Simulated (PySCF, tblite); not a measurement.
# C₅H₂FN: diradical character

Wanted: diradical character for C₅H₂FN (`Fc1c[c]n[c]c1`).

Computed with tblite 0.8.0 and PySCF 2.14.0 and routines of our own; the level stands in each step. Atoms count from 0.

## Step 1: The system as given

9 atoms, charge 0, high-spin multiplicity 3; geometry from: distance geometry.

## Step 2: Geometry optimisation with GFN2-xTB, multiplicity 3

What the job is given:

```
{"job": {"kind": "relax", "method": "GFN2-xTB"}, "charge": 0, "multiplicity": 3}
C     -1.350300    -1.101700     0.012300
N     -0.303400    -1.919900    -0.004300
C      0.915400    -1.395600    -0.017300
C      1.206500    -0.057800    -0.015400
C      0.137400     0.820000     0.001700
F      0.291400     2.160400     0.005400
C     -1.115100     0.248200     0.015000
H      2.212400     0.348600    -0.026300
H     -1.994300     0.897800     0.028800
```

Run with:

```bash
> OMP_NUM_THREADS=1 python exch_run.py task.json out
```

This one command runs all jobs of the session in turn.

What it wrote:

```text
step      E/eV     max force
  0    -521.58258    2.538
  1    -521.74851    1.073
  2    -521.78963    0.670
  3    -521.83356    0.417
  4    -521.84510    0.246
  5    -521.84730    0.085
  6    -521.84788    0.063
  7    -521.84808    0.038
  8    -521.84817    0.035
  9    -521.84824    0.031
 10    -521.84829    0.024
 11    -521.84834    0.022
 12    -521.84837    0.017
```

The steps of the relaxation:

| step | energy from step 0 (eV) | largest force (eV/Å) |
| --- | --- | --- |
| 0 | 0.0000 | 2.5380 |
| 1 | -0.1659 | 1.0732 |
| 2 | -0.2070 | 0.6696 |
| 3 | -0.2510 | 0.4166 |
| 4 | -0.2625 | 0.2456 |
| 5 | -0.2647 | 0.0845 |
| 6 | -0.2653 | 0.0627 |
| 7 | -0.2655 | 0.0383 |
| 8 | -0.2656 | 0.0352 |
| 9 | -0.2657 | 0.0306 |
| 10 | -0.2657 | 0.0240 |
| 11 | -0.2658 | 0.0219 |
| 12 | -0.2658 | 0.0171 |

Close pairs (by a distance rule), those that changed most:

| bond | before (Å) | after (Å) | change (Å) |
| --- | --- | --- | --- |
| C0–N1 | 1.329 | 1.289 | -0.040 |
| N1–C2 | 1.327 | 1.289 | -0.038 |
| C4–C6 | 1.377 | 1.394 | +0.018 |
| C6–H8 | 1.093 | 1.077 | -0.016 |
| C3–C4 | 1.383 | 1.394 | +0.011 |
| C4–F5 | 1.349 | 1.341 | -0.008 |
| C3–H7 | 1.085 | 1.077 | -0.008 |
| C2–C3 | 1.369 | 1.375 | +0.006 |

The end geometry stands in the next job.

## Step 3: Relaxing the molecule at PBE0-D3(BJ)/def2-SVP, multiplicity 3

What the job is given:

```
{"job": {"kind": "geom", "xc": "PBE0", "basis": "def2-SVP", "d3": "d3bj", "grid": 1, "mult": 3}, "charge": 0, "multiplicity": 3}
C     -1.288621    -1.093705     0.001583
N     -0.257832    -1.867273    -0.017464
C      0.945099    -1.404638    -0.026008
C      1.225492    -0.058929    -0.019690
C      0.111522     0.779590    -0.001714
F      0.296487     2.107637     0.001696
C     -1.189324     0.277363     0.010371
H      2.226688     0.337590    -0.026318
H     -2.042388     0.934352     0.027085
```

What it wrote:

```text
step   0  E = -345.53491645  max force = 0.021761
step   1  E = -345.53645232  max force = 0.006423
step   2  E = -345.53651511  max force = 0.001899
step   3  E = -345.53653633  max force = 0.001598
step   4  E = -345.53654683  max force = 0.000180
optimisation converged
```

Run time: 52 s. Hardware: 1 thread of Arm Neoverse N1, shared host.

Step by step:

| step | energy from step 0 (eV) | largest force component (eV/Å) |
| --- | --- | --- |
| 0 | 0.0000 | 1.1190 |
| 1 | -0.0418 | 0.3303 |
| 2 | -0.0435 | 0.0977 |
| 3 | -0.0441 | 0.0822 |
| 4 | -0.0444 | 0.0093 |

Close pairs (by a distance rule), those that changed most:

| bond | before (Å) | after (Å) | change (Å) |
| --- | --- | --- | --- |
| C4–F5 | 1.341 | 1.322 | -0.019 |
| C3–H7 | 1.077 | 1.091 | +0.014 |
| C6–H8 | 1.077 | 1.091 | +0.014 |
| C2–C3 | 1.375 | 1.383 | +0.008 |
| C0–C6 | 1.375 | 1.383 | +0.008 |
| C0–N1 | 1.289 | 1.296 | +0.007 |
| N1–C2 | 1.289 | 1.296 | +0.007 |
| C3–C4 | 1.394 | 1.399 | +0.005 |

The end geometry stands in the next job.

| at the end point | value |
| --- | --- |
| point group (found at 0.08 Å tolerance) | C2v |
| dipole moment (D) | n/a |
| ⟨S²⟩ | 2.021 |

## Step 4: Optimising the geometry at PBE0-D3(BJ)/def2-SVP, multiplicity 1 (broken symmetry allowed)

What the job is given:

```
{"job": {"kind": "geom", "xc": "PBE0", "basis": "def2-SVP", "d3": "d3bj", "grid": 1, "mult": 1, "from_first": true, "bs": true}, "charge": 0, "multiplicity": 1}
C     -1.272982    -1.099254     0.000108
N     -0.259440    -1.907327    -0.017381
C      0.934778    -1.403495    -0.027073
C      1.228265    -0.052125    -0.019969
C      0.111702     0.791369    -0.000505
F      0.291168     2.101405     0.008386
C     -1.191169     0.281082     0.009876
H      2.240347     0.354305    -0.028478
H     -2.055546     0.946027     0.024577
```

What it wrote:

```text
step   0  E = -345.53148735  max force = 0.008128
step   1  E = -345.53163889  max force = 0.006015
step   2  E = -345.53179414  max force = 0.001129
step   3  E = -345.53179694  max force = 0.000378
optimisation converged
```

It took 45 s on 1 thread of Arm Neoverse N1, shared host.

The steps of the relaxation:

| step | energy from step 0 (eV) | largest force component (eV/Å) |
| --- | --- | --- |
| 0 | 0.0000 | 0.4180 |
| 1 | -0.0041 | 0.3093 |
| 2 | -0.0083 | 0.0581 |
| 3 | -0.0084 | 0.0194 |

Distances of close pairs at the start and the end, largest changes first:

| bond | before (Å) | after (Å) | change (Å) |
| --- | --- | --- | --- |
| N1–C2 | 1.296 | 1.305 | +0.009 |
| C0–N1 | 1.296 | 1.305 | +0.009 |
| C0–C6 | 1.383 | 1.381 | -0.002 |
| C2–C3 | 1.383 | 1.381 | -0.002 |
| C3–C4 | 1.399 | 1.398 | -0.001 |
| C4–C6 | 1.399 | 1.398 | -0.001 |
| C4–F5 | 1.322 | 1.322 | -0.000 |
| C6–H8 | 1.091 | 1.091 | -0.000 |

The end geometry:

```xyz
9
C5H2FN
C    -1.25911   -1.09575   -0.00253
N    -0.26346   -1.93950   -0.02093
C     0.92263   -1.39426   -0.02893
C     1.22404   -0.04623   -0.01953
C     0.11326    0.80274    0.00104
F     0.29035    2.11276    0.01268
C    -1.18463    0.28312    0.00969
H     2.24001    0.35036   -0.02707
H    -2.05596    0.93874    0.02513
```

| at the end point | value |
| --- | --- |
| point group (found at 0.08 Å tolerance) | C2v |
| dipole moment (D) | n/a |
| ⟨S²⟩ | 1.000 |

## Step 5: Diradical character: CASSCF and SC-NEVPT2/def2-SVP (2,2), geometry of multiplicity 3

The job, as its differences from that of step 4:

```diff
@@ -1,2 +1,2 @@
-{"job": {"kind": "geom", "xc": "PBE0", "basis": "def2-SVP", "d3": "d3bj", "grid": 1, "mult": 1, "from_first": true, "bs": true}, "charge": 0, "multiplicity": 1}
+{"job": {"kind": "cas", "basis": "def2-SVP", "active": "magnetic"}, "charge": 0, "high_spin_multiplicity": 3}
 C     -1.272982    -1.099254     0.000108
```

With the program's defaults for keys left out, this is: CASSCF and SC-NEVPT2/def2-SVP spin states, gas phase.

What it wrote:

```text
start orbitals: natural orbitals of the high-spin HF determinant (converged)
active space: 2 electrons in 2 orbitals, 23 closed; orbitals optimised for multiplicities 3 1
macro   0  E = -343.9755601279  dE =  0.000e+00  |g| = 1.204e-01
macro   1  E = -343.9780474135  dE = -2.487e-03  |g| = 4.742e-02
macro   2  E = -343.9785464743  dE = -4.991e-04  |g| = 1.934e-02
macro   3  E = -343.9786202724  dE = -7.380e-05  |g| = 1.034e-02
macro   4  E = -343.9786412153  dE = -2.094e-05  |g| = 3.534e-03
macro   5  E = -343.9786427216  dE = -1.506e-06  |g| = 1.535e-03
macro   6  E = -343.9786430257  dE = -3.041e-07  |g| = 4.924e-04
macro   7  E = -343.9786430778  dE = -5.212e-08  |g| = 2.648e-04
CASSCF converged, mean energy = -343.9786430778
2S+1 = 3  root 0  E(CAS) = -343.98109106  E(NEVPT2) = -344.90403938  occupations 1.000 1.000
2S+1 = 1  root 0  E(CAS) = -343.97619510  E(NEVPT2) = -344.89984545  occupations 1.089 0.911
2S+1 = 1  root 1  E(CAS) = -343.58670589  E(NEVPT2) = -344.95634922  occupations 1.043 0.957
2S+1 = 1  root 2  E(CAS) = -343.58021558  E(NEVPT2) = -344.93467176  occupations 1.099 0.901
D(spin-spin) = -0.1536 cm-1, E/D = 0.147
D(spin-orbit) = -0.0202 cm-1, D(total) = -0.1435 cm-1, E/D = 0.087
```

Wall time 7.6 s (1 thread of Arm Neoverse N1, shared host).


Mulliken spin populations of the high-spin state:

| atom | value (e) |
| --- | --- |
| C0 | 0.93 |
| N1 | 0.09 |
| C2 | 0.93 |
| C3 | 0.01 |
| C4 | 0.02 |
| F5 | 0.00 |
| C6 | 0.01 |
| H7 | 0.00 |
| H8 | 0.00 |

## Step 6: Diradical character: CASSCF and SC-NEVPT2/def2-SVP (8,8), geometry of multiplicity 3

The job, as its differences from that of step 5:

```diff
@@ -1,2 +1,2 @@
-{"job": {"kind": "cas", "basis": "def2-SVP", "active": "magnetic"}, "charge": 0, "high_spin_multiplicity": 3}
+{"job": {"kind": "cas", "basis": "def2-SVP", "active": "natural", "max": 8}, "charge": 0, "high_spin_multiplicity": 3}
 C     -1.272982    -1.099254     0.000108
```

With the program's defaults for keys left out, this is: CASSCF and SC-NEVPT2/def2-SVP spin states, gas phase.

What it wrote:

```text
start orbitals: natural orbitals of the high-spin HF determinant (converged)
active space: 8 electrons in 8 orbitals, 20 closed; orbitals optimised for multiplicities 3 1
macro   0  E = -344.0542066455  dE =  0.000e+00  |g| = 7.760e-02
macro   1  E = -344.0566087412  dE = -2.402e-03  |g| = 2.877e-02
macro   2  E = -344.0569474017  dE = -3.387e-04  |g| = 7.265e-03
macro   3  E = -344.0569609340  dE = -1.353e-05  |g| = 2.930e-03
macro   4  E = -344.0569644787  dE = -3.545e-06  |g| = 1.095e-03
macro   5  E = -344.0569647527  dE = -2.739e-07  |g| = 5.905e-04
macro   6  E = -344.0569648042  dE = -5.151e-08  |g| = 2.437e-04
CASSCF converged, mean energy = -344.0569648042
2S+1 = 3  root 0  E(CAS) = -344.05925982  E(NEVPT2) = -344.90675203  occupations 1.958 1.904 1.887 1.000 1.000 0.112 0.099 0.040
2S+1 = 3  root 1  E(CAS) = -343.89413977  occupations 1.898 1.632 1.298 1.121 0.892 0.672 0.388 0.099
2S+1 = 1  root 0  E(CAS) = -344.05466979  E(NEVPT2) = -344.90269777  occupations 1.958 1.904 1.897 1.131 0.868 0.101 0.100 0.040
2S+1 = 1  root 1  E(CAS) = -343.89181230  occupations 1.915 1.756 1.677 1.159 1.136 0.169 0.134 0.053
2S+1 = 1  root 2  E(CAS) = -343.88446065  occupations 1.921 1.642 1.528 1.278 1.233 0.198 0.144 0.056
D(spin-spin) = -0.1540 cm-1, E/D = 0.057
D(spin-orbit) = 0.0005 cm-1, D(total) = -0.1543 cm-1, E/D = 0.056
```

Wall time 8.1 s (1 thread of Arm Neoverse N1, shared host).

In short:

| quantity | value |
| --- | --- |
| J (CASSCF) | 504 cm⁻¹ |
| J (NEVPT2) | 445 cm⁻¹ |
| low less high spin (NEVPT2) | 2.5 kcal/mol |
| diradical index y0 | 0.87 |
| zero-field D | -0.154 cm⁻¹ |

## Step 7: Diradical character: CASSCF and SC-NEVPT2/def2-SVP (6,6), geometry of multiplicity 3

The job, as its differences from that of step 6:

```diff
@@ -1,2 +1,2 @@
-{"job": {"kind": "cas", "basis": "def2-SVP", "active": "natural", "max": 8}, "charge": 0, "high_spin_multiplicity": 3}
+{"job": {"kind": "cas", "basis": "def2-SVP", "active": "natural", "max": 6, "thr": 0.006, "orbitals": "average"}, "charge": 0, "high_spin_multiplicity": 3}
 C     -1.272982    -1.099254     0.000108
```

Method: CASSCF and SC-NEVPT2/def2-SVP spin states, gas phase.

What it wrote:

```text
start orbitals: natural orbitals of the high-spin HF determinant (converged)
active space: 6 electrons in 6 orbitals, 21 closed; orbitals optimised for multiplicities 3 1
macro   0  E = -344.0184672102  dE =  0.000e+00  |g| = 7.878e-02
macro   1  E = -344.0204172786  dE = -1.950e-03  |g| = 2.575e-02
macro   2  E = -344.0209692814  dE = -5.520e-04  |g| = 1.486e-02
macro   3  E = -344.0217245699  dE = -7.553e-04  |g| = 3.467e-02
macro   4  E = -344.0217223485  step rejected
macro   5  E = -344.0224253680  dE = -7.008e-04  |g| = 5.193e-02
macro   6  E = -344.0212074448  step rejected
macro   7  E = -344.0230297547  dE = -6.044e-04  |g| = 6.259e-02
macro   8  E = -344.0237344472  dE = -7.047e-04  |g| = 5.536e-02
macro   9  E = -344.0245172723  dE = -7.828e-04  |g| = 2.551e-02
macro  10  E = -344.0247368726  dE = -2.196e-04  |g| = 7.276e-03
macro  11  E = -344.0247542022  dE = -1.733e-05  |g| = 3.672e-03
macro  12  E = -344.0247589320  dE = -4.730e-06  |g| = 1.245e-03
macro  13  E = -344.0247592348  dE = -3.028e-07  |g| = 5.315e-04
macro  14  E = -344.0247592896  dE = -5.477e-08  |g| = 2.335e-04
CASSCF converged, mean energy = -344.0247592896
2S+1 = 3  root 0  E(CAS) = -344.02693374  E(NEVPT2) = -344.90674119  occupations 1.935 1.924 1.000 1.000 0.075 0.066
2S+1 = 3  root 1  E(CAS) = -343.85052801  E(NEVPT2) = -344.76187175  occupations 1.813 1.717 1.126 1.101 0.150 0.094
2S+1 = 1  root 0  E(CAS) = -344.02258484  E(NEVPT2) = -344.90224444  occupations 1.934 1.932 1.130 0.870 0.069 0.066
2S+1 = 1  root 1  E(CAS) = -343.84804163  E(NEVPT2) = -344.75461690  occupations 1.743 1.638 1.197 1.152 0.164 0.105
2S+1 = 1  root 2  E(CAS) = -343.84235469  E(NEVPT2) = -344.74719106  occupations 1.634 1.489 1.324 1.250 0.186 0.115
D(spin-spin) = -0.1549 cm-1, E/D = 0.016
D(spin-orbit) = 0.0005 cm-1, D(total) = -0.1551 cm-1, E/D = 0.014
```

Wall time 6.5 s (1 thread of Arm Neoverse N1, shared host).

In short:

| quantity | value |
| --- | --- |
| J (CASSCF) | 477 cm⁻¹ |
| J (NEVPT2) | 493 cm⁻¹ |
| low less high spin (NEVPT2) | 2.8 kcal/mol |
| diradical index y0 | 0.87 |
| zero-field D | -0.155 cm⁻¹ |

## Step 8: Diradical character: HF/def2-SVP, geometry of multiplicity 3

The job, as its differences from that of step 7:

```diff
@@ -1,2 +1,2 @@
-{"job": {"kind": "cas", "basis": "def2-SVP", "active": "natural", "max": 6, "thr": 0.006, "orbitals": "average"}, "charge": 0, "high_spin_multiplicity": 3}
+{"job": {"kind": "bs", "xc": "HF", "basis": "def2-SVP", "rks": true, "grid": 1}, "charge": 0, "high_spin_multiplicity": 3}
 C     -1.272982    -1.099254     0.000108
```

Level: HF/def2-SVP high-spin, broken-symmetry and restricted single points, gas phase.

What it wrote:

```text
high-spin state, multiplicity 3
final grid: 89384 points
cycle   1  E = -343.8208997906  dE =  2.017e+00  |g| = 4.871e-01  |ddm| = 2.617e+00
cycle   2  E = -343.9506641703  dE = -1.298e-01  |g| = 2.498e-01  |ddm| = 6.887e-01
cycle   3  E = -343.9800036588  dE = -2.934e-02  |g| = 8.171e-02  |ddm| = 2.919e-01
cycle   4  E = -343.9871085081  dE = -7.105e-03  |g| = 3.294e-02  |ddm| = 1.570e-01
cycle   5  E = -343.9890307359  dE = -1.922e-03  |g| = 2.194e-02  |ddm| = 6.803e-02
cycle   6  E = -343.9903405987  dE = -1.310e-03  |g| = 1.749e-02  |ddm| = 4.967e-02
cycle   7  E = -343.9915557256  dE = -1.215e-03  |g| = 1.574e-02  |ddm| = 5.091e-02
cycle   8  E = -343.9927316564  dE = -1.176e-03  |g| = 1.526e-02  |ddm| = 5.066e-02
cycle   9  E = -343.9939366046  dE = -1.205e-03  |g| = 1.502e-02  |ddm| = 5.217e-02
cycle  10  E = -343.9973379644  dE = -3.401e-03  |g| = 1.336e-02  |ddm| = 1.563e-01
cycle  11  E = -344.0001971615  dE = -2.859e-03  |g| = 1.234e-02  |ddm| = 4.012e-01
cycle  12  E = -343.9986362864  dE =  1.561e-03  |g| = 1.176e-02  |ddm| = 3.319e-01
cycle  13  E = -344.0006976476  dE = -2.061e-03  |g| = 4.316e-03  |ddm| = 1.667e-01
cycle  14  E = -344.0008975066  dE = -1.999e-04  |g| = 1.329e-03  |ddm| = 4.938e-02
cycle  15  E = -344.0009113916  dE = -1.388e-05  |g| = 4.035e-04  |ddm| = 2.079e-02
cycle  16  E = -344.0009117670  dE = -3.754e-07  |g| = 2.716e-04  |ddm| = 7.403e-03
cycle  17  E = -344.0009122631  dE = -4.961e-07  |g| = 1.308e-04  |ddm| = 4.907e-03
cycle  18  E = -344.0009123880  dE = -1.249e-07  |g| = 2.246e-05  |ddm| = 1.610e-03
cycle  19  E = -344.0009123846  dE =  3.391e-09  |g| = 2.376e-05  |ddm| = 4.262e-04
converged SCF energy = -344.0009123846

broken-symmetry state, M_S = 0, start: spins of the second site flipped
final grid: 41264 points
cycle   1  E = -343.9825678140  dE = -7.327e-03  |g| = 2.971e-02  |ddm| = 1.593e-01
cycle   2  E = -343.9836608424  dE = -1.093e-03  |g| = 1.355e-02  |ddm| = 5.109e-02
cycle   3  E = -343.9840794914  dE = -4.186e-04  |g| = 7.709e-03  |ddm| = 3.213e-02
cycle   4  E = -343.9841990379  dE = -1.195e-04  |g| = 3.842e-03  |ddm| = 1.698e-02
cycle   5  E = -343.9842440233  dE = -4.499e-05  |g| = 1.611e-03  |ddm| = 1.382e-02
cycle   6  E = -343.9842491254  dE = -5.102e-06  |g| = 7.423e-04  |ddm| = 3.749e-03
cycle   7  E = -343.9842510731  dE = -1.948e-06  |g| = 3.616e-04  |ddm| = 2.705e-03
cycle   8  E = -343.9842514310  dE = -3.579e-07  |g| = 1.671e-04  |ddm| = 1.115e-03
cycle   9  E = -343.9842515337  dE = -1.027e-07  |g| = 4.557e-05  |ddm| = 8.157e-04
cycle  10  E = -343.9842515395  dE = -5.742e-09  |g| = 2.188e-05  |ddm| = 1.684e-04
converged SCF energy = -343.9842515395

<S^2> high spin = 2.6171, broken symmetry = 1.0225
E(HS) - E(BS) = -3656.63 cm-1
J_noodleman = 3656.63 cm-1
J_unprojected = 1828.32 cm-1
J_yamaguchi = 2293.09 cm-1

restricted closed-shell singlet
final grid: 41264 points
cycle   1  E = -343.8241212104  dE = -2.930e-02  |g| = 9.343e-02  |ddm| = 5.818e-01
cycle   2  E = -343.8276101908  dE = -3.489e-03  |g| = 6.021e-02  |ddm| = 2.200e-01
cycle   3  E = -343.8284610235  dE = -8.508e-04  |g| = 3.886e-02  |ddm| = 9.202e-02
cycle   4  E = -343.8288765128  dE = -4.155e-04  |g| = 2.452e-02  |ddm| = 6.997e-02
cycle   5  E = -343.8290730392  dE = -1.965e-04  |g| = 3.904e-03  |ddm| = 3.680e-02
cycle   6  E = -343.8290883725  dE = -1.533e-05  |g| = 2.002e-03  |ddm| = 1.189e-02
cycle   7  E = -343.8290917603  dE = -3.388e-06  |g| = 7.287e-04  |ddm| = 5.746e-03
cycle   8  E = -343.8290924386  dE = -6.783e-07  |g| = 2.856e-04  |ddm| = 2.469e-03
cycle   9  E = -343.8290925218  dE = -8.324e-08  |g| = 1.261e-04  |ddm| = 8.958e-04
cycle  10  E = -343.8290925386  dE = -1.679e-08  |g| = 8.490e-05  |ddm| = 3.974e-04
cycle  11  E = -343.8290925466  dE = -8.000e-09  |g| = 7.156e-05  |ddm| = 2.938e-04
converged SCF energy = -343.8290925466
```

Wall time 3.9 s (1 thread of Arm Neoverse N1, shared host).

The high-spin determinant is itself spin-contaminated (⟨S²⟩ 2.62 against 2.00), which the projection doesn't allow for.

From this job:

| quantity | value |
| --- | --- |
| J (Yamaguchi) | 2293 cm⁻¹ |
| low less high spin, projected | 17.2 kcal/mol |
| closed shell less high spin (no spin gap: the broken-symmetry state lies far lower) | 107.8 kcal/mol |

## Step 9: Diradical character: PBE0/def2-SVP, geometry of multiplicity 3

The job, as its differences from that of step 8:

```diff
@@ -1,2 +1,2 @@
-{"job": {"kind": "bs", "xc": "HF", "basis": "def2-SVP", "rks": true, "grid": 1}, "charge": 0, "high_spin_multiplicity": 3}
+{"job": {"kind": "bs", "xc": "PBE0", "basis": "def2-SVP", "rks": true, "grid": 1}, "charge": 0, "high_spin_multiplicity": 3}
 C     -1.272982    -1.099254     0.000108
```

Method: PBE0/def2-SVP high-spin, broken-symmetry and restricted single points, gas phase.

What it wrote:

```text
high-spin state, multiplicity 3
final grid: 41264 points
cycle   1  E = -345.5126518161  dE = -4.004e-02  |g| = 9.656e-02  |ddm| = 5.960e-01
cycle   2  E = -345.5181009235  dE = -5.449e-03  |g| = 1.177e-01  |ddm| = 2.315e-01
cycle   3  E = -345.5246208133  dE = -6.520e-03  |g| = 3.208e-02  |ddm| = 1.150e-01
cycle   4  E = -345.5269364351  dE = -2.316e-03  |g| = 2.460e-02  |ddm| = 8.366e-02
cycle   5  E = -345.5287024020  dE = -1.766e-03  |g| = 1.769e-02  |ddm| = 1.039e-01
cycle   6  E = -345.5291144309  dE = -4.120e-04  |g| = 3.430e-03  |ddm| = 4.862e-02
cycle   7  E = -345.5291513407  dE = -3.691e-05  |g| = 1.335e-03  |ddm| = 1.686e-02
cycle   8  E = -345.5291551251  dE = -3.784e-06  |g| = 7.112e-04  |ddm| = 5.935e-03
cycle   9  E = -345.5291554699  dE = -3.449e-07  |g| = 3.236e-04  |ddm| = 1.065e-03
cycle  10  E = -345.5291555891  dE = -1.192e-07  |g| = 6.503e-05  |ddm| = 8.305e-04
cycle  11  E = -345.5291555933  dE = -4.192e-09  |g| = 4.995e-05  |ddm| = 1.925e-04
converged SCF energy = -345.5291555933

broken-symmetry state, M_S = 0, start: spins of the second site flipped
final grid: 41264 points
cycle   1  E = -345.5237817527  dE = -3.104e-03  |g| = 1.662e-02  |ddm| = 1.362e-01
cycle   2  E = -345.5238378609  dE = -5.611e-05  |g| = 2.181e-02  |ddm| = 4.418e-02
cycle   3  E = -345.5240574192  dE = -2.196e-04  |g| = 6.309e-03  |ddm| = 2.306e-02
cycle   4  E = -345.5240878586  dE = -3.044e-05  |g| = 3.077e-03  |ddm| = 1.200e-02
cycle   5  E = -345.5240948701  dE = -7.011e-06  |g| = 1.031e-03  |ddm| = 5.013e-03
cycle   6  E = -345.5240959292  dE = -1.059e-06  |g| = 3.926e-04  |ddm| = 2.162e-03
cycle   7  E = -345.5240960863  dE = -1.571e-07  |g| = 1.321e-04  |ddm| = 9.221e-04
cycle   8  E = -345.5240961018  dE = -1.557e-08  |g| = 6.754e-05  |ddm| = 2.620e-04
cycle   9  E = -345.5240961088  dE = -7.005e-09  |g| = 3.786e-05  |ddm| = 1.820e-04
converged SCF energy = -345.5240961088

<S^2> high spin = 2.0208, broken symmetry = 1.0091
E(HS) - E(BS) = -1110.43 cm-1
J_noodleman = 1110.43 cm-1
J_unprojected = 555.21 cm-1
J_yamaguchi = 1097.61 cm-1

restricted closed-shell singlet
final grid: 41264 points
cycle   1  E = -345.3614639901  dE =  8.016e-02  |g| = 5.662e-01  |ddm| = 9.050e-01
cycle   2  E = -344.5454241282  dE =  8.160e-01  |g| = 1.712e+00  |ddm| = 2.553e+00
cycle   3  E = -345.4115282464  dE = -8.661e-01  |g| = 4.369e-01  |ddm| = 2.023e+00
cycle   4  E = -345.3409778442  dE =  7.055e-02  |g| = 5.922e-01  |ddm| = 9.066e-01
cycle   5  E = -345.4540198009  dE = -1.130e-01  |g| = 7.156e-02  |ddm| = 7.895e-01
cycle   6  E = -345.4548057308  dE = -7.859e-04  |g| = 5.058e-02  |ddm| = 6.004e-02
cycle   7  E = -345.4553603148  dE = -5.546e-04  |g| = 2.577e-02  |ddm| = 3.650e-02
cycle   8  E = -345.4555379173  dE = -1.776e-04  |g| = 1.040e-02  |ddm| = 2.393e-02
cycle   9  E = -345.4555701081  dE = -3.219e-05  |g| = 2.280e-03  |ddm| = 1.260e-02
cycle  10  E = -345.4555714295  dE = -1.321e-06  |g| = 5.691e-04  |ddm| = 2.086e-03
cycle  11  E = -345.4555714833  dE = -5.386e-08  |g| = 3.650e-04  |ddm| = 3.101e-04
cycle  12  E = -345.4555715129  dE = -2.958e-08  |g| = 1.886e-04  |ddm| = 2.277e-04
cycle  13  E = -345.4555715236  dE = -1.070e-08  |g| = 1.059e-05  |ddm| = 2.200e-04
cycle  14  E = -345.4555715236  dE = -2.876e-11  |g| = 5.546e-06  |ddm| = 1.933e-05
converged SCF energy = -345.4555715236
```

Run time: 16 s. Hardware: 1 thread of Arm Neoverse N1, shared host.

Key values:

| quantity | value |
| --- | --- |
| J (Yamaguchi) | 1098 cm⁻¹ |
| low less high spin, projected | 6.3 kcal/mol |
| closed shell less high spin (no spin gap: the broken-symmetry state lies far lower) | 46.2 kcal/mol |

(Part 1 of 4 ends here.)
